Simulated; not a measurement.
# La3PdSe: what a guessed cell relaxes into, part 2 of 3

Where does this trial cell of La3PdSe go when cell and atoms are let free?

DFT PBE, scalar-relativistic, plane waves, PAW.

### 4 A loose first relaxation

input.yaml

```yaml
crystal:
  lattice:
    - [5.08814713, 0.0, 0.0]
    - [0.0, 5.08814713, 0.0]
    - [0.0, 0.0, 5.08814713]
  atoms:
    - { symbol: La, position: [0.0, 0.5, 0.5] }
    - { symbol: La, position: [0.5, 0.0, 0.5] }
    - { symbol: La, position: [0.5, 0.5, 0.0] }
    - { symbol: Pd, position: [0.5, 0.5, 0.5] }
    - { symbol: Se, position: [0.0, 0.0, 0.0] }
basis:
  ecutwfc: 420
kpoints:
  mp_grid: { grid: [4, 4, 4] }
hamiltonian:
  xc: pbe
scf:
  occupations: { method: gaussian, width: 0.1 }
  lower_state_search: "off"
output:
  forces: true
  stress: true
  eigenvalues: true
relax:
  adjacent_minimum: "off"
  f_tol: 0.04
  max_steps: 70
  cell: { stress_tol: 0.4 }
```

Run with:

```console
$ dft run input.yaml --threads 1 --pin off --max-ram 2048MiB --backend cpu --events-out ev --progress --plain --runs-dir out
```

What it wrote:

```text
Warning: RAYON_NUM_THREADS=1 ignored (pool sized by the plan → 1); use --threads N
Engine: dft, aarch64-unknown-linux-gnu
Pseudopotentials: kind: paw
Pseudopotential: La, paw, valence charge 11, recommended cutoff 420 eV (normal), La.paw
Pseudopotential: Pd, paw, valence charge 18, recommended cutoff 420 eV (normal), Pd.paw
Pseudopotential: Se, paw, valence charge 16, recommended cutoff 420 eV (normal), Se.paw
Functional definition: PBE
  parameter kappa = 0.804
  parameter beta = 0.06672455060314922
  exchange = pbe_x(kappa = kappa, mu = beta*pi^2/3)
  correlation = pbe_c(beta = beta)
Crystal: 5 atoms, lattice volume = 131.728 Å³
Basis set: ecut = 420 eV, 2553 PW (Γ), exchange–correlation on 72×72×72 points (8 copies of the dense FFT grid, shifted against one another)
Bands: 41, of which v1, the nominal top of the filled ones, is band 34 counted from 1 (33 counted from 0)
Symmetry: 48 space group operations
Space group: Pm-3m (ITA 221), of the structure as read, at distance tolerance 5.1e-5 Å
k-points: 10 of 64
Non-local potential: La, projectors of the file, l = 0: 3, l = 1: 2, l = 2: 2, l = 3: 3
Non-local potential: Pd, projectors of the file, l = 0: 2, l = 1: 2, l = 2: 2, l = 3: 1
Non-local potential: Se, projectors of the file, l = 0: 2, l = 1: 2, l = 2: 3, l = 3: 1
PAW form: soft (Blöchl's): semilocal exchange-correlation on the pseudo side does not see the compensation charge
PAW one-centre angular grid: La, 590 points (default); XC on 64 Gauss nodes
PAW one-centre angular grid: Pd, 590 points (default); XC on 64 Gauss nodes
PAW one-centre angular grid: Se, 590 points (default); XC on 64 Gauss nodes
Initial density: superposition of atomic densities (neutral atoms: chi_scale 0, normalization atom), corrected by the library's trained network
Initial wavefunctions: pseudopotential atomic-orbital guess
Functional: x = pbe(κ = 0.804, μ = 0.2195149727645171), c = pbe(β = 0.06672455060314922)
SCF iter   1: F=—  HF=-31191.799934 eV  |F-HF|=—  |Δ(HF+E_count)|=         —  Δρ=1.12e-2  dr2=3.92e-1  ethr=1.77e-3  ⟨swp⟩=6.5  Hψ=1803  notcnv=0
preconditioner: auto → Kerker (q_TF=auto, 2.438 Å⁻¹)  [metal: Δε(μ)=0.055 eV  Ē_g=10.893 eV  σ=0.100 eV  W_gap=0.28  n_scr=26 (ndim 8)  ℏωp=21.2 eV  f_vac=0.000  D(μ)=5.83/eV (n_scr^D=56)]
SCF iter   2: F=—  HF=-31191.742088 eV  |F-HF|=—  |Δ(HF+E_count)|=   5.78e-2  Δρ=5.26e-3  dr2=6.29e-2  ethr=5.86e-4  ⟨swp⟩=3.0  Hψ=786  notcnv=0  defer=12
SCF iter   3: F=—  HF=-31191.729881 eV  |F-HF|=—  |Δ(HF+E_count)|=   1.22e-2  Δρ=2.44e-3  dr2=2.63e-2  ethr=9.38e-5  ⟨swp⟩=2.0  Hψ=508  notcnv=0  defer=12
SCF iter   4: F=—  HF=-31191.724394 eV  |F-HF|=—  |Δ(HF+E_count)|=   5.49e-3  Δρ=6.61e-4  dr2=5.98e-4  ethr=3.92e-5  ⟨swp⟩=2.2  Hψ=571  notcnv=0  defer=12
SCF iter   5: F=—  HF=-31191.724358 eV  |F-HF|=—  |Δ(HF+E_count)|=   3.61e-5  Δρ=1.72e-4  dr2=7.34e-5  ethr=8.93e-7  ⟨swp⟩=2.1  Hψ=687  notcnv=0  defer=12
SCF iter   6: F=—  HF=-31191.724430 eV  |F-HF|=—  |Δ(HF+E_count)|=   7.20e-5  Δρ=5.60e-5  dr2=4.26e-6  ethr=1.10e-7  ⟨swp⟩=2.1  Hψ=722  notcnv=0  defer=12
SCF iter   7: F=—  HF=-31191.724428 eV  |F-HF|=—  |Δ(HF+E_count)|=   2.42e-6  Δρ=1.89e-5  dr2=5.38e-7  ethr=6.35e-9  ⟨swp⟩=2.0  Hψ=708  notcnv=0  defer=12
SCF iter   8: F=-31191.724428 eV  HF=-31191.724428 eV  |F-HF|=2.71e-8  |Δ(HF+E_count)|=   6.50e-9  Δρ=7.14e-6  dr2=5.47e-8  ethr=1.49e-10  ⟨swp⟩=13.3  Hψ=2248  notcnv=0
SCF 1 converged in 8 iterations: F = -31191.724428 eV  dr2 = 5.47e-8
relax step   1: F+E_penalty+E_count = -31191.72442800 eV  Δ(F+E_penalty+E_count) = +0.000e0 eV  max|allowed force component| = 2.220e-28 eV/Å  Δτ_max = 0.0000 Å  P = +21.063 GPa  Ω = 131.728 Å³  (8 SCF iters, dr2 threshold 1.00e-7 eV, accepted)
Crystal: 5 atoms, lattice volume = 151.948 Å³
Basis set: ecut = 420 eV, 2945 PW (Γ), exchange–correlation on 72×72×72 points (8 copies of the dense FFT grid, shifted against one another)
Initial density: handed on by an earlier stage of this run
Initial wavefunctions: those handed on with the density
iter 1 solved again at ethr=2.00e-3 eV; its pass at ethr=3.10e-3 eV (dr2=1.34e0 eV) is discarded
SCF iter   1: F=—  HF=-31193.863424 eV  |F-HF|=—  |Δ(HF+E_count)|=         —  Δρ=1.93e-2  dr2=1.35e0  ethr=2.00e-3  ⟨swp⟩=1.1  Hψ=2813  notcnv=0
preconditioner: auto → Kerker (q_TF=auto, 2.380 Å⁻¹)  [metal: Δε(μ)=0.090 eV  Ē_g=10.598 eV  σ=0.100 eV  W_gap=0.40  n_scr=32 (ndim 8)  ℏωp=19.8 eV  f_vac=0.000  D(μ)=8.45/eV (n_scr^D=80)]
SCF iter   2: F=—  HF=-31193.601287 eV  |F-HF|=—  |Δ(HF+E_count)|=   2.62e-1  Δρ=9.47e-3  dr2=2.55e-1  ethr=2.00e-3  ⟨swp⟩=4.0  Hψ=679  notcnv=0
SCF iter   3: F=—  HF=-31193.545630 eV  |F-HF|=—  |Δ(HF+E_count)|=   5.57e-2  Δρ=4.26e-3  dr2=6.57e-2  ethr=3.80e-4  ⟨swp⟩=2.4  Hψ=860  notcnv=0  defer=7
SCF iter   4: F=—  HF=-31193.530983 eV  |F-HF|=—  |Δ(HF+E_count)|=   1.46e-2  Δρ=1.89e-3  dr2=5.51e-3  ethr=9.81e-5  ⟨swp⟩=2.0  Hψ=579  notcnv=0  defer=7
SCF iter   5: F=—  HF=-31193.531046 eV  |F-HF|=—  |Δ(HF+E_count)|=   6.25e-5  Δρ=6.51e-4  dr2=7.88e-4  ethr=8.22e-6  ⟨swp⟩=2.0  Hψ=696  notcnv=0  defer=7
SCF iter   6: F=—  HF=-31193.530868 eV  |F-HF|=—  |Δ(HF+E_count)|=   1.78e-4  Δρ=2.40e-4  dr2=1.50e-4  ethr=1.18e-6  ⟨swp⟩=2.0  Hψ=695  notcnv=0  defer=7
SCF iter   7: F=—  HF=-31193.530980 eV  |F-HF|=—  |Δ(HF+E_count)|=   1.12e-4  Δρ=8.10e-5  dr2=1.53e-5  ethr=2.23e-7  ⟨swp⟩=2.0  Hψ=713  notcnv=0  defer=13
SCF iter   8: F=—  HF=-31193.530982 eV  |F-HF|=—  |Δ(HF+E_count)|=   1.80e-6  Δρ=3.18e-5  dr2=2.18e-6  ethr=2.28e-8  ⟨swp⟩=2.0  Hψ=692  notcnv=0  defer=13
SCF iter   9: F=-31193.530982 eV  HF=-31193.530982 eV  |F-HF|=2.00e-9  |Δ(HF+E_count)|=   7.98e-8  Δρ=7.65e-6  dr2=1.72e-7  ethr=7.46e-10  ⟨swp⟩=15.2  Hψ=2686  notcnv=0
SCF 2 converged in 9 iterations: F = -31193.530982 eV  dr2 = 1.72e-7
relax step   2: F+E_penalty+E_count = -31193.53098194 eV  Δ(F+E_penalty+E_count) = -1.807e0 eV  max|allowed force component| = 9.309e-30 eV/Å  Δτ_max = 0.0000 Å  P = +8.973 GPa  Ω = 151.948 Å³  energy of the carried Pulay correction = -2.543e-3 eV  (9 SCF iters, dr2 threshold 5.00e-7 eV, accepted)
Crystal: 5 atoms, lattice volume = 171.407 Å³
Basis set: ecut = 420 eV, 3407 PW (Γ), exchange–correlation on 72×72×72 points (8 copies of the dense FFT grid, shifted against one another)
iter 1 solved again at ethr=1.76e-3 eV; its pass at ethr=3.10e-3 eV (dr2=1.18e0 eV) is discarded
SCF iter   1: F=—  HF=-31194.427592 eV  |F-HF|=—  |Δ(HF+E_count)|=         —  Δρ=1.68e-2  dr2=1.18e0  ethr=1.76e-3  ⟨swp⟩=1.5  Hψ=2789  notcnv=0
preconditioner: auto → Kerker (q_TF=auto, 2.333 Å⁻¹)  [metal: Δε(μ)=0.039 eV  Ē_g=10.374 eV  σ=0.100 eV  W_gap=0.21  n_scr=32 (ndim 8)  ℏωp=18.6 eV  f_vac=0.000  D(μ)=9.08/eV (n_scr^D=80)]
SCF iter   2: F=—  HF=-31194.211662 eV  |F-HF|=—  |Δ(HF+E_count)|=   2.16e-1  Δρ=8.12e-3  dr2=2.12e-1  ethr=1.76e-3  ⟨swp⟩=4.2  Hψ=767  notcnv=0  defer=1
SCF iter   3: F=—  HF=-31194.174412 eV  |F-HF|=—  |Δ(HF+E_count)|=   3.72e-2  Δρ=3.59e-3  dr2=5.32e-2  ethr=3.17e-4  ⟨swp⟩=2.6  Hψ=810  notcnv=0  defer=4
SCF iter   4: F=—  HF=-31194.162975 eV  |F-HF|=—  |Δ(HF+E_count)|=   1.14e-2  Δρ=1.65e-3  dr2=6.29e-3  ethr=7.94e-5  ⟨swp⟩=2.0  Hψ=607  notcnv=0  defer=4
SCF iter   5: F=—  HF=-31194.162622 eV  |F-HF|=—  |Δ(HF+E_count)|=   3.53e-4  Δρ=6.17e-4  dr2=8.60e-4  ethr=9.38e-6  ⟨swp⟩=2.0  Hψ=688  notcnv=0  defer=4
SCF iter   6: F=—  HF=-31194.162550 eV  |F-HF|=—  |Δ(HF+E_count)|=   7.23e-5  Δρ=2.39e-4  dr2=1.28e-4  ethr=1.28e-6  ⟨swp⟩=2.0  Hψ=700  notcnv=0  defer=4
SCF iter   7: F=—  HF=-31194.162893 eV  |F-HF|=—  |Δ(HF+E_count)|=   3.43e-4  Δρ=6.39e-5  dr2=1.23e-5  ethr=1.91e-7  ⟨swp⟩=2.0  Hψ=726  notcnv=0  defer=9
SCF iter   8: F=—  HF=-31194.162896 eV  |F-HF|=—  |Δ(HF+E_count)|=   2.87e-6  Δρ=2.27e-5  dr2=1.68e-6  ethr=1.84e-8  ⟨swp⟩=2.0  Hψ=650  notcnv=0  defer=10
SCF iter   9: F=-31194.162896 eV  HF=-31194.162896 eV  |F-HF|=3.19e-8  |Δ(HF+E_count)|=   1.07e-7  Δρ=6.64e-6  dr2=1.35e-7  ethr=7.46e-10  ⟨swp⟩=18.4  Hψ=3051  notcnv=0
SCF 3 converged in 9 iterations: F = -31194.162896 eV  dr2 = 1.35e-7
relax step   3: F+E_penalty+E_count = -31194.16289562 eV  Δ(F+E_penalty+E_count) = -6.319e-1 eV  max|allowed force component| = 1.604e-29 eV/Å  Δτ_max = 0.0000 Å  P = +1.976 GPa  Ω = 171.407 Å³  energy of the carried Pulay correction = -4.673e-3 eV  (9 SCF iters, dr2 threshold 5.00e-7 eV, accepted)
[... 13 lines left out ...]
relax step   4: F+E_penalty+E_count = -31194.20648075 eV  Δ(F+E_penalty+E_count) = -4.359e-2 eV  max|allowed force component| = 2.198e-29 eV/Å  Δτ_max = 0.0000 Å  P = +0.249 GPa  Ω = 177.830 Å³  energy of the carried Pulay correction = -5.319e-3 eV  (8 SCF iters, dr2 threshold 5.00e-7 eV, accepted)
[... 12 lines left out ...]
relax step   5: F+E_penalty+E_count = -31194.23974268 eV  Δ(F+E_penalty+E_count) = -3.326e-2 eV  max|allowed force component| = 6.666e-30 eV/Å  Δτ_max = 0.0000 Å  P = +0.660 GPa  Ω = 177.830 Å³  stress off target by 6.60e-1 GPa  SCF on the basis re-selected at this cell (its energy is not comparable with the rows above)  (7 SCF iters)
[... 13 lines left out ...]
relax step   6: F+E_penalty+E_count = -31194.24542253 eV  Δ(F+E_penalty+E_count) = -5.680e-3 eV  max|allowed force component| = 1.947e-28 eV/Å  Δτ_max = 0.0000 Å  P = +0.079 GPa  Ω = 180.400 Å³  energy of the carried Pulay correction = -2.052e-4 eV  (7 SCF iters, dr2 threshold 5.00e-7 eV, accepted)
iter 1 solved again at ethr=7.58e-7 eV; its pass at ethr=3.10e-3 eV (dr2=5.08e-4 eV) is discarded
SCF iter   1: F=—  HF=-31194.244448 eV  |F-HF|=—  |Δ(HF+E_count)|=         —  Δρ=2.19e-4  dr2=2.32e-6  ethr=7.58e-7  ⟨swp⟩=5.8  Hψ=2949  notcnv=0
preconditioner: auto → Kerker (q_TF=auto, 2.313 Å⁻¹)  [metal: Δε(μ)=0.084 eV  Ē_g=10.146 eV  σ=0.100 eV  W_gap=0.39  n_scr=32 (ndim 8)  ℏωp=18.1 eV  f_vac=0.000  D(μ)=7.82/eV (n_scr^D=80)]
SCF iter   2: F=—  HF=-31194.245341 eV  |F-HF|=—  |Δ(HF+E_count)|=   8.92e-4  Δρ=1.11e-4  dr2=5.02e-7  ethr=3.46e-9  ⟨swp⟩=2.7  Hψ=762  notcnv=0
SCF iter   3: F=—  HF=-31194.245620 eV  |F-HF|=—  |Δ(HF+E_count)|=   2.79e-4  Δρ=1.19e-5  dr2=3.63e-8  ethr=7.50e-10  ⟨swp⟩=2.1  Hψ=501  notcnv=0
SCF iter   4: F=—  HF=-31194.245623 eV  |F-HF|=—  |Δ(HF+E_count)|=   2.99e-6  Δρ=1.38e-6  dr2=4.06e-9  ethr=5.42e-11  ⟨swp⟩=2.0  Hψ=704  notcnv=0
SCF iter   5: F=-31194.245623 eV  HF=-31194.245623 eV  |F-HF|=4.15e-9  |Δ(HF+E_count)|=   1.20e-9  Δρ=8.80e-7  dr2=1.70e-9  ethr=4.78e-12  ⟨swp⟩=9.5  Hψ=1830  notcnv=0
SCF 7 converged in 5 iterations: F = -31194.245623 eV  dr2 = 1.70e-9
relax step   7: F+E_penalty+E_count = -31194.24562254 eV  Δ(F+E_penalty+E_count) = -2.000e-4 eV  max|allowed force component| = 1.084e-28 eV/Å  Δτ_max = 0.0000 Å  P = +0.075 GPa  Ω = 180.400 Å³  stress off target by 7.49e-2 GPa  SCF on the basis re-selected at this cell (its energy is not comparable with the rows above)  (5 SCF iters)
basis re-selected at this cell: Δ(F+E_penalty+E_count) = -2.000e-4 eV, ΔP = -0.004 GPa vs the last step (what re-selecting the basis moved, of the pressure what is left beyond the Pulay correction that the steps carried, after the strain that the cell walked since its last selection, with what the two solves' SCF thresholds leave and, on support functions, any second-order correction that the steps lacked; it is no measure of the basis error at this ecutwfc). This SCF's stress stands 7.49e-2 GPa from its target on what of the cell is left free (relax.cell.stress_tol is 4.00e-1 GPa) and its largest allowed force component is 1.08e-28 eV/Å (relax.f_tol is 4.00e-2 eV/Å): within both
SCF converged after 5 iterations
Free energy (F): -31194.245623 eV
Harris-Foulkes:  -31194.245623 eV  (|F-HF|=4.15e-9)
Internal energy: -31194.206519 eV  (E = F + TS)
E sigma→0 (E₀):  -31194.226071 eV
Entropy (-TS):   -0.039103 eV (-7.821 meV/atom)
Fermi energy:    9.645826 eV
--- Per-component energies (eV) ---
  E_band       = -915.200169
  E_kinetic    = 1205.807471
  E_local      = -7507.321024  (includes V_loc(G=0)·N_el)
  E_nonlocal   = -92.149809
  E_hartree    = 3266.145388
  E_xc         = -688.106111
  E_vxc        = -748.654548  (∫ρ·V_xc dr)
  E_paw        = -21912.826117  (= ΣΔE_a)
  E_vpaw       = -305.170875  (= ΣTr[D̂ρ^β])
  E_aug_tail   = -0.000414  (compensation charges beyond the density's cutoff)
  E_ewald      = -5465.755903
  E_smearing   = -0.039103  (= −TS)
  E_closure    = 0.000000  (closes the sum)
  Σ components = -31194.245623   (vs F -31194.245623, Δ=0.00e0)
--- Forces (eV/Å), atoms counted from 1 ---
  atom   1  La    -0.00000000     0.00000000    -0.00000000
  atom   2  La    -0.00000000     0.00000000    -0.00000000
  atom   3  La     0.00000000     0.00000000    -0.00000000
  atom   4  Pd     0.00000000     0.00000000     0.00000000
  atom   5  Se     0.00000000    -0.00000000    -0.00000000
  max |Σ_I F_I| component: 1.31e-28 eV/Å
--- Stress (GPa, compression-positive) ---
        0.074942      -0.000000      -0.000000
       -0.000000       0.074942      -0.000000
       -0.000000      -0.000000       0.074942
  P = ⅓ Tr σ = 0.0749 GPa (0.749 kbar)
--- Band table (eV; the first three rows and the last of 10) ---
  k-point 0: bands = ["-76.1301", "-41.8565", "-41.8565", "-41.8565", "-38.2820", "-38.2820", "-38.2820", "-38.2816", "-38.2816", "-23.7921", "-23.7026", "-23.7026", "-7.7325", "-7.7325", "-7.7325", "-7.4227", "-7.4227", "-7.4227", "-7.1954", "-7.1954", "-7.1954", "-2.9030", "4.9723", "4.9723", "4.9723", "4.9926", "4.9926", "5.4462", "7.2093", "7.2093", "7.2093", "8.5378", "8.7749", "8.7749", "10.1481", "10.1481", "10.1481", "10.6775", "10.7171", "10.7171", "10.7171"]
  k-point 1: bands = ["-76.1301", "-41.8566", "-41.8565", "-41.8565", "-38.2820", "-38.2820", "-38.2820", "-38.2816", "-38.2816", "-23.7797", "-23.7111", "-23.7025", "-7.6932", "-7.6915", "-7.6915", "-7.4412", "-7.4412", "-7.4281", "-7.3223", "-7.2255", "-7.2255", "-2.8781", "4.9809", "4.9942", "5.1118", "5.1140", "5.1140", "5.9563", "6.7285", "7.1099", "7.1099", "8.9816", "9.1723", "9.5610", "10.0873", "10.0873", "10.2260", "10.4681", "10.6315", "10.8170", "10.8170"]
  k-point 2: bands = ["-76.1301", "-41.8567", "-41.8565", "-41.8565", "-38.2820", "-38.2820", "-38.2820", "-38.2816", "-38.2816", "-23.7623", "-23.7247", "-23.7024", "-7.6328", "-7.6328", "-7.5632", "-7.5377", "-7.4789", "-7.4789", "-7.4335", "-7.2544", "-7.2544", "-2.8533", "4.9895", "4.9958", "5.1278", "5.2675", "5.2675", "6.1534", "7.0238", "7.0238", "7.3568", "9.1569", "9.8042", "9.9424", "9.9424", "9.9662", "10.1257", "10.3671", "10.5229", "10.7303", "10.8511"]
  k-point 9: bands = ["-76.1301", "-41.8567", "-41.8567", "-41.8567", "-38.2820", "-38.2820", "-38.2820", "-38.2816", "-38.2816", "-23.7242", "-23.7242", "-23.7242", "-8.0036", "-7.7147", "-7.7147", "-7.7147", "-7.3236", "-7.3236", "-7.2472", "-7.2472", "-7.2472", "-2.8751", "5.5466", "5.5466", "5.5466", "6.0348", "6.0348", "6.9726", "6.9726", "6.9726", "7.8597", "7.8597", "7.8597", "9.4558", "9.5456", "10.4290", "10.4290", "10.4290", "10.7701", "10.7701", "10.7701"]
--- Relaxed structure (5 steps of the walk, 5 accepted, 2 SCFs on fresh bases) ---
  F+E_penalty+E_count = -31194.24562254 eV   max|allowed force component| = 1.084e-28 eV/Å   (the final SCF, on the basis selected at the relaxed cell)
  cell:  # Å, volume = 180.4002 Å³
    - [5.650397644618921, -2.3672888899759775e-34, 2.6963019221421302e-33]
    - [-4.935195482492292e-34, 5.650397644618921, 0.0]
    - [2.69630192214213e-33, 0.0, 5.650397644618921]
  atoms:
    - { symbol: La, position: [-2.346780733760661e-34, 0.5000000000000001, 0.5000000000000001] }
    - { symbol: La, position: [0.5000000000000001, -3.0470298236664087e-34, 0.5000000000000001] }
    - { symbol: La, position: [0.5000000000000001, 0.5000000000000001, -4.0627064315547375e-34] }
    - { symbol: Pd, position: [0.5000000000000001, 0.5000000000000001, 0.5000000000000001] }
    - { symbol: Se, position: [4.971137683344857e-34, 8.642713992596327e-35, 1.0093680575158754e-35] }
```

It took 54 s on 1 thread of Arm Neoverse V1, shared host; peak memory 0.45 GiB.

The steps of the relaxation:

```
step  E - E(step 1) (eV/cell)  largest force component (eV/Å)  pressure (GPa)  volume (Å³)
   1                   0.0000                          0.0000           21.06       131.73
   2                  -1.8066                          0.0000            8.97       151.95
   3                  -2.4385                          0.0000            1.98       171.41
   4                  -2.4821                          0.0000            0.25       177.83
   5                  -2.5153                          0.0000            0.66       177.83
   6                  -2.5210                          0.0000            0.08       180.40
   7                  -2.5212                          0.0000            0.07       180.40
```

Step 1 is the start. Steps 5, 7 each repeat the geometry before them on a plane-wave basis chosen anew, so the energy can jump there without any move.

|  | before | after | change |
| --- | --- | --- | --- |
| a (Å) | 5.088 | 5.650 | +11.1 % |
| b (Å) | 5.088 | 5.650 | +11.1 % |
| c (Å) | 5.088 | 5.650 | +11.1 % |
| volume (Å³/atom) | 26.35 | 36.08 | +36.9 % |
| shortest distance (Å) | 2.544 | 2.825 | +11.1 % |
| space group (0.01 Å) | Pm-3m | Pm-3m | same |

Forces and stress were held to the start's 48 operations: a distortion of lower symmetry was not tested.

### 5 Spin check on a coarse mesh

input.yaml

```yaml
crystal:
  lattice:
    - [5.6503976446, 0.0, 0.0]
    - [0.0, 5.6503976446, 0.0]
    - [0.0, 0.0, 5.6503976446]
  atoms:
    - { symbol: La, position: [0.0, 0.5, 0.5] }
    - { symbol: La, position: [0.5, 0.0, 0.5] }
    - { symbol: La, position: [0.5, 0.5, 0.0] }
    - { symbol: Pd, position: [0.5, 0.5, 0.5], spin: 1.0 }
    - { symbol: Se, position: [0.0, 0.0, 0.0] }
basis:
  ecutwfc: 420
kpoints:
  mp_grid: { grid: [4, 4, 4] }
hamiltonian:
  xc: pbe
scf:
  occupations: { method: gaussian, width: 0.1 }
  lower_state_search: "off"
output:
  forces: true
  stress: true
  eigenvalues: true
  populations: true
magnetization:
  spin_polarized: true
```

Run with:

```console
$ dft run input.yaml --threads 1 --pin off --max-ram 2048MiB --backend cpu --events-out ev --progress --plain --runs-dir out
```

What it wrote (excerpt; [...] marks lines left out):

```text
[...]
SCF converged after 18 iterations
Magnetization: -0.0002 μB (33.4999 up, 33.5001 down)
Absolute magnetization: 0.0002 μB (∫|ρ↑−ρ↓|, with the PAW one-centre terms)
Spin contamination: 0.0000 ħ² per cell (⟨S²⟩ above its minimum at these occupations)
[...]
        0.000000       0.074947       0.000000
        0.000000       0.000000       0.074947
  P = ⅓ Tr σ = 0.0749 GPa (0.749 kbar)
--- Band table (eV; the first three rows and the last of 20) ---
[...]
--- Löwdin populations: 5 sites ---
  site symbol       q [e]    m [muB]
     0     La     11.0281    -0.0001
     1     La     11.0281    -0.0001
     2     La     11.0281    -0.0001
     3     Pd     17.0081     0.0000
     4     Se     16.5564    -0.0000
  spilling = 0.005242 (of n_electrons = 67.000000)
```

Run time: 40 s. Hardware: 1 thread of Arm Neoverse V1, shared host; peak memory 0.53 GiB.

Site by site:

| atom | Löwdin electrons |
| --- | --- |
| La1 | 11.03 |
| La2 | 11.03 |
| La3 | 11.03 |
| Pd4 | 17.01 |
| Se5 | 16.56 |

The Löwdin counts miss 0.35 of the 67 electrons, which the atomic orbitals do not span, so they are no charges.

The same cell is solved with trial moments on Pd. The largest site moment that stays is 0.00 μB and the cell's total 0.00 μB. The workflow keeps spin only above 0.25 μB on a site, so the next run goes without spin.

[end of part 2 of 3]
